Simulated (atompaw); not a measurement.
# A PAW (atompaw) potential for curium, from input to tests

Aim: build the potential from the settings below, then test how well it stands in for the atom: scattering, ghost states and the plane-wave cutoff that it needs.

Method: atompaw 4.2.0.5, PBE, scalar-relativistic.

## Step 1: Starting point

Typed settings, in words:

- element: curium (Cm, Z = 96)
- type: PAW
- frozen core: [Xe] 4f14
- valence charge: 28
- reference configuration: 5d10 5f7 6s2 6p6 6d1 7s2 7p0
- partial waves: 6s (bound): rc 2.30 bohr; 7s (bound): rc 2.95 bohr; 6p (bound): rc 1.80 bohr; 7p (bound, empty): rc 2.95 bohr; 5d (bound): rc 1.45 bohr; 6d (bound): rc 2.95 bohr; 5f (bound): rc 1.40 bohr; 5f channel at 2.15 Ry: rc 1.40 bohr
- local potential: troulliermartins scheme with l = 4 at 0 Ry, radius 2.05 bohr
- core correction: smooth core density matched at 2.15 bohr
- augmentation charge: besselshape compensation charge, radius 2.65 bohr; PAW radius 2.95 bohr; waves and projectors: custom polynom gramschmidtortho

The outer shells as boxes (Hund's rule for the drawing; the calculation is spin-unpolarised):

```
[Xe] core
4f [↑↓][↑↓][↑↓][↑↓][↑↓][↑↓][↑↓]
5d [↑↓][↑↓][↑↓][↑↓][↑↓]
5f [↑ ][↑ ][↑ ][↑ ][↑ ][↑ ][↑ ]
6s [↑↓]
6p [↑↓][↑↓][↑↓]
6d [↑ ][  ][  ][  ][  ]
7s [↑↓]
7p [  ][  ][  ]
```

The nodes and maxima of the atom's own shells, from an earlier all-electron run, set the scale for the radii.

All-electron outer shells of the reference configuration (PBE, scalar-relativistic, ld1.x):

```tsv
shell	level (eV)	outermost node (bohr)	outermost maximum (bohr)
5s	-374.32	0.35	0.58
5p	-247.49	0.38	0.65
5d	-121.04	0.40	0.73
6s	-56.05	0.72	1.23
6p	-25.95	0.82	1.49
5f	-6.80	0.40	0.91
7s	-4.53	1.60	3.23
6d	-2.01	0.98	2.25
7p	-1.11	2.06	4.82
```

## Step 2: The generation run

Contents of Cm.input:

```
Cm 96
GGA-PBE scalarrelativistic loggrid 2001 logderivrange -11 5 401
7 7 6 5 0 0
7 1 0
6 2 1
5 3 7
0 0 0
c
c
c
c
c
v
v
c
c
c
c
v
v
c
c
v
v
c
v
3
2.95 2.65 2.05 2.15
n
n
n
y
2.15
n
custom polynom gramschmidtortho besselshape
4 0 troulliermartins
2.30
2.95
1.80
2.95
1.45
2.95
1.40
1.40
PWSCFOUT
UPFDX 0.0125d0 UPFXMIN -7.d0 UPFZMESH 96.d0
END
```

Command:

```sh
$ atompaw < Cm.input > Cm.log
```

What the program wrote to the file Cm (summary file):

```text
 Completed calculations for Cm (AE)

 Exchange-correlation type: GGA, Perdew-Burke-Ernzerhof

 Radial integration grid is logarithmic 
 r0 =   7.2470609E-05 h =   6.9571785E-03   n =      2001 rmax =   8.0000000E+01

 Scalar relativistic calculation

 AEatom converged in  40 iterations
   nz     =  96.00
   delta  =       1.883321763943E-15

 All Electron Orbital energies:         
  n  l      occupancy      energy
  1  0      2.0000000E+00 -9.4802905E+03
  2  0      2.0000000E+00 -1.8021927E+03
  3  0      2.0000000E+00 -4.6143840E+02
  4  0      2.0000000E+00 -1.2071023E+02
  5  0      2.0000000E+00 -2.7512302E+01
  6  0      2.0000000E+00 -4.1197810E+00
  7  0      2.0000000E+00 -3.3271247E-01
  2  1      6.0000000E+00 -1.4717733E+03
  3  1      6.0000000E+00 -3.7073487E+02
  4  1      6.0000000E+00 -9.1163592E+01
  5  1      6.0000000E+00 -1.8190358E+01
  6  1      6.0000000E+00 -1.9072927E+00
  7  1      0.0000000E+00 -8.1756462E-02
  3  2      1.0000000E+01 -2.9766540E+02
  4  2      1.0000000E+01 -6.3372872E+01
  5  2      1.0000000E+01 -8.8965289E+00
  6  2      1.0000000E+00 -1.4749903E-01
  4  3      1.4000000E+01 -3.4567347E+01
  5  3      7.0000000E+00 -4.9976297E-01

 Total energy
   Total                    :   -62451.32675695233775

 ---
 Completed calculations for Cm (SC)

 Exchange-correlation type: GGA, Perdew-Burke-Ernzerhof

 Radial integration grid is logarithmic 
 r0 =   7.2470609E-05 h =   6.9571785E-03   n =      2001 rmax =   8.0000000E+01

 Scalar relativistic calculation

 SCatom converged in   4 iterations
   nz     =  96.00
   delta  =       7.847753374979E-16

 Valence Electron Orbital energies:         
  n  l      occupancy      energy
   6  0      2.0000000E+00 -4.1197810E+00
   7  0      2.0000000E+00 -3.3271247E-01
   6  1      6.0000000E+00 -1.9072927E+00
   7  1      0.0000000E+00 -8.1756462E-02
   5  2      1.0000000E+01 -8.8965289E+00
   6  2      1.0000000E+00 -1.4749903E-01
   5  3      7.0000000E+00 -4.9976296E-01

 Total energy
   Total                    :   -62451.32675690355245
   Valence                  :    -1593.18110374070739

 PAW parameters: 
       lmax =            3
         rc =    2.9573701934438925     
        irc =         1527
   rc_shape =    2.6642965184916534     
    rc_vloc =    2.0596096240093207     
    rc_core =    2.1623992821136784     
   Vloc: Norm-conserving Troullier-Martins with l= 4;e=   0.0000E+00
   Projector type: polynomial pseudization + Gram-Schmidt ortho.
   Bessel compensation charge shape zeroed at   2.6643E+00

 Number of basis functions     8
 No.   n  nodes  l      Energy         Cp coeff         Occ
  1    6    5    0   -0.4119781E+01  0.1000000E+01  0.2000000E+01
  2    7    6    0   -0.3327125E+00  0.9357778E+00  0.2000000E+01
  3    6    4    1   -0.1907293E+01  0.1000000E+01  0.6000000E+01
  4    7    5    1   -0.8175646E-01  0.3636651E+00  0.0000000E+00
  5    5    2    2   -0.8896529E+01  0.1000000E+01  0.1000000E+02
  6    6    3    2   -0.1474990E+00  0.3784448E+00  0.1000000E+01
  7    5    1    3   -0.4997630E+00  0.1000000E+01  0.7000000E+01
  8  999    2    3    0.2150000E+01 -0.4929834E-01  0.0000000E+00

 Eigenvalues of overlap operator (in the basis of projectors):
    1        3.43700789E-01
    2        6.83625566E-01
    3        1.59656799E+00
    4        2.56565759E+00
    5        2.35871495E+01
    6        5.53771058E+01
    7        4.35490540E+02
    8        4.61641496E+02

 Orbital leakage outside PAW augmentation regions
   orb  is_core?  %out_of_sphere
   1 0    T           0.00
   2 0    T           0.00
   3 0    T           0.00
   4 0    T           0.00
   5 0    T           0.00
   6 0    F           0.25
   7 0    F          73.32
   2 1    T           0.00
   3 1    T           0.00
   4 1    T           0.00
   5 1    T           0.00
   6 1    F           2.93
   7 1    F          95.17
   3 2    T           0.00
   4 2    T           0.00
   5 2    F           0.00
   6 2    F          47.89
   4 3    T           0.00
   5 3    F           1.67

 Summary of PAW energies
   Total valence energy     :  -1593.18110639699125
   Smooth energy            :      7.89489792529698
   One center               :  -1601.07600432228833
   Smooth kinetic           :    131.15631836587079
   Vloc energy              :   -102.06633154705962
   Smooth exch-corr         :    -28.65242209697333
   One-center xc            :   -991.33330979970196
```

It took 12 s on 1 thread of AMD EPYC 9R45, shared host.

All-electron and pseudo partial waves u(r) = r·R(r), from the program's wave files:

| r (bohr) | 7p AE | 7p PS | 6d AE | 6d PS |
| --- | --- | --- | --- | --- |
| 0.113 | 0.0512 | -0.0017 | -0.0815 | 0.0003 |
| 0.227 | -0.0699 | -0.0068 | 0.1553 | 0.0025 |
| 0.340 | -0.0224 | -0.0148 | 0.0804 | 0.0081 |
| 0.454 | 0.0777 | -0.0253 | -0.1158 | 0.0188 |
| 0.567 | 0.1092 | -0.0375 | -0.2367 | 0.0356 |
| 0.681 | 0.0728 | -0.0506 | -0.2491 | 0.0593 |
| 0.794 | 0.0046 | -0.0636 | -0.1825 | 0.0897 |
| 0.908 | -0.0668 | -0.0757 | -0.0744 | 0.1271 |
| 1.021 | -0.1240 | -0.0856 | 0.0450 | 0.1701 |
| 1.135 | -0.1623 | -0.0926 | 0.1612 | 0.2181 |
| 1.248 | -0.1807 | -0.0959 | 0.2639 | 0.2688 |
| 1.362 | -0.1822 | -0.0947 | 0.3514 | 0.3211 |
| 1.475 | -0.1699 | -0.0887 | 0.4220 | 0.3721 |
| 1.588 | -0.1474 | -0.0777 | 0.4775 | 0.4206 |
| 1.702 | -0.1174 | -0.0616 | 0.5200 | 0.4650 |
| 1.815 | -0.0827 | -0.0408 | 0.5505 | 0.5031 |
| 1.929 | -0.0449 | -0.0156 | 0.5716 | 0.5345 |
| 2.042 | -0.0061 | 0.0130 | 0.5845 | 0.5580 |
| 2.156 | 0.0332 | 0.0445 | 0.5912 | 0.5741 |
| 2.269 | 0.0715 | 0.0775 | 0.5926 | 0.5828 |
| 2.383 | 0.1089 | 0.1117 | 0.5900 | 0.5852 |
| 2.496 | 0.1443 | 0.1453 | 0.5842 | 0.5823 |
| 2.610 | 0.1781 | 0.1784 | 0.5760 | 0.5754 |
| 2.723 | 0.2096 | 0.2096 | 0.5660 | 0.5659 |
| 2.837 | 0.2391 | 0.2391 | 0.5544 | 0.5544 |
| 2.950 | 0.2663 | 0.2663 | 0.5420 | 0.5420 |

## Step 3: Logarithmic derivatives

Taken from the files of the generation run. The phase is arctan(r·u′/u) with u = r·R, unwrapped, with energies in Ry. A pole is an energy at which the radial function vanishes at the test radius. The pseudo phase is shifted by a multiple of π to meet the all-electron one at the reference energy. Levels narrower than the energy grid can be missing from the poles. The last column is the largest difference on the grid between −1 and +1 Ry.

```tsv
channel	radius (bohr)	reference (Ry)	poles AE	poles PS	window around the reference with phases within 0.05 rad (Ry)	largest difference near zero (rad)
s	2.96	-0.33	-4.08, 2.22	-4.08, -0.14, 2.34	below -0.2	3.124
p	2.96	-0.08	-1.72, 4.12	-1.72, 1.63	below 0.6	0.344
d	2.96	-0.15	-8.90, 0.82	-8.90, 0.77	below 1.6	0.018
f	2.96	-0.50	-0.44, 3.89	-0.44, 3.89	the whole range	0.000
```

Phases (rad) along the scan:

| E (Ry) | s AE | s PS | p AE | p PS |
| --- | --- | --- | --- | --- |
| -11.00 | 1.464 | 1.464 | 1.465 | 1.465 |
| -10.52 | 1.461 | 1.461 | 1.462 | 1.462 |
| -10.04 | 1.458 | 1.458 | 1.460 | 1.459 |
| -9.56 | 1.455 | 1.455 | 1.457 | 1.456 |
| -9.08 | 1.451 | 1.451 | 1.453 | 1.453 |
| -8.60 | 1.448 | 1.447 | 1.450 | 1.449 |
| -8.12 | 1.443 | 1.443 | 1.446 | 1.445 |
| -7.64 | 1.439 | 1.438 | 1.441 | 1.441 |
| -7.16 | 1.433 | 1.433 | 1.437 | 1.436 |
| -6.68 | 1.427 | 1.427 | 1.431 | 1.430 |
| -6.20 | 1.420 | 1.419 | 1.425 | 1.424 |
| -5.72 | 1.411 | 1.411 | 1.417 | 1.416 |
| -5.24 | 1.400 | 1.399 | 1.409 | 1.407 |
| -4.76 | 1.381 | 1.380 | 1.398 | 1.397 |
| -4.28 | 1.294 | 1.293 | 1.385 | 1.383 |
| -3.80 | -1.730 | -1.731 | 1.367 | 1.365 |
| -3.32 | -1.768 | -1.769 | 1.341 | 1.339 |
| -2.84 | -1.796 | -1.798 | 1.294 | 1.291 |
| -2.36 | -1.830 | -1.832 | 1.141 | 1.137 |
| -1.88 | -1.878 | -1.881 | -1.363 | -1.363 |
| -1.40 | -1.957 | -1.961 | -1.702 | -1.703 |
| -0.92 | -2.113 | -2.118 | -1.789 | -1.790 |
| -0.44 | -2.538 | -2.540 | -1.868 | -1.868 |
| 0.04 | -3.653 | -6.745 | -1.982 | -1.982 |
| 0.52 | -4.306 | -7.421 | -2.217 | -2.235 |
| 1.00 | -4.522 | -7.646 | -2.891 | -3.236 |
| 1.48 | -4.624 | -7.752 | -3.940 | -4.519 |
| 1.96 | -4.686 | -7.816 | -4.356 | -5.197 |
| 2.44 | -4.732 | -7.863 | -4.517 | -6.921 |
| 2.92 | -4.771 | -7.903 | -4.602 | -7.475 |
| 3.40 | -4.811 | -7.943 | -4.656 | -7.633 |
| 3.88 | -4.855 | -7.989 | -4.696 | -7.711 |
| 4.36 | -4.915 | -8.053 | -4.728 | -7.760 |
| 4.84 | -5.014 | -8.168 | -4.758 | -7.795 |

## Step 4: Plane-wave convergence, by spherical Bessel functions

This step uses the generator's waves and projectors in a separate script. Basis: spherical Bessel functions vanishing at 20 bohr, q² up to the cutoff; potential fixed at the reference.

All-electron valence levels (Ry): 6s -4.1198, 7s -0.3327, 6p -1.9073, 7p -0.0818, 5d -8.8965, 6d -0.1475, 5f -0.4998. The lowest levels of each channel (Ry) by cutoff; the last column sums, over occupied levels, occupation times the distance from the level at 400 Ry. A positive value at high cutoff is not a bound level.

| cutoff (Ry) | s #1 | s #2 | p #1 | p #2 | d #1 | d #2 | f #1 | Σ f·Δε (mRy) |
| --- | --- | --- | --- | --- | --- | --- | --- | --- |
| 8 | -4.1094 | -0.3325 | -1.8232 | -0.0815 | -0.1451 | 0.0510 | 0.0956 | 92210.3 |
| 21 | -4.1197 | -0.3327 | -1.9060 | -0.0817 | -5.8213 | -0.1475 | 0.0955 | 34927.3 |
| 45 | -4.1198 | -0.3327 | -1.9073 | -0.0817 | -8.8848 | -0.1475 | -0.4366 | 559.4 |
| 70 | -4.1198 | -0.3327 | -1.9073 | -0.0817 | -8.8934 | -0.1475 | -0.4944 | 69.4 |
| 110 | -4.1198 | -0.3327 | -1.9073 | -0.0817 | -8.8961 | -0.1475 | -0.4994 | 7.1 |
| 120 | -4.1198 | -0.3327 | -1.9073 | -0.0817 | -8.8963 | -0.1475 | -0.4994 | 5.1 |
| 180 | -4.1198 | -0.3327 | -1.9073 | -0.0817 | -8.8965 | -0.1475 | -0.4997 | 0.7 |
| 230 | -4.1198 | -0.3327 | -1.9073 | -0.0817 | -8.8965 | -0.1475 | -0.4998 | 0.2 |
| 400 | -4.1198 | -0.3327 | -1.9073 | -0.0817 | -8.8965 | -0.1475 | -0.4998 | 0.0 |

The sum stays within 10 mRy from 110 Ry and within 1 mRy from 180 Ry. The sum leaves out empty levels, which can need more. Ghost test: no level below the all-electron spectrum of its channel (s, p, d, f tested).

## Step 5: Results

| quantity | value |
| --- | --- |
| cutoffs for 10 and 1 mRy, occupied levels | 110 Ry and 180 Ry |
| bound ghosts | none below the valence levels; a pole at negative energy in s is suspect |
| largest phase difference near zero energy, channels read | 3.124 rad |
| lowest eigenvalue of the overlap (Bessel basis) | 0.465 (s) |
| share of valence orbitals outside the PAW sphere | 6s 0 %, 7s 73 %, 6p 3 %, 7p 95 %, 5d 0 %, 6d 48 %, 5f 2 % |
| UPF file | written |

The potential is hard: the looser tolerance needs 110 Ry. The ghost test, which looks below the valence levels, finds nothing, but the pseudo curve has an extra pole at negative energy (s at -0.14 Ry): a spurious bound state among the atom's levels is likely, and the file can't be cleared. Of the channels read, s scatters worst near zero energy, by up to 3.12 rad. A step near π is an extra or missing state, not a misfit of shape. The pseudo curves have a pole with no partner nearby in the atom's: s at -0.14 Ry.
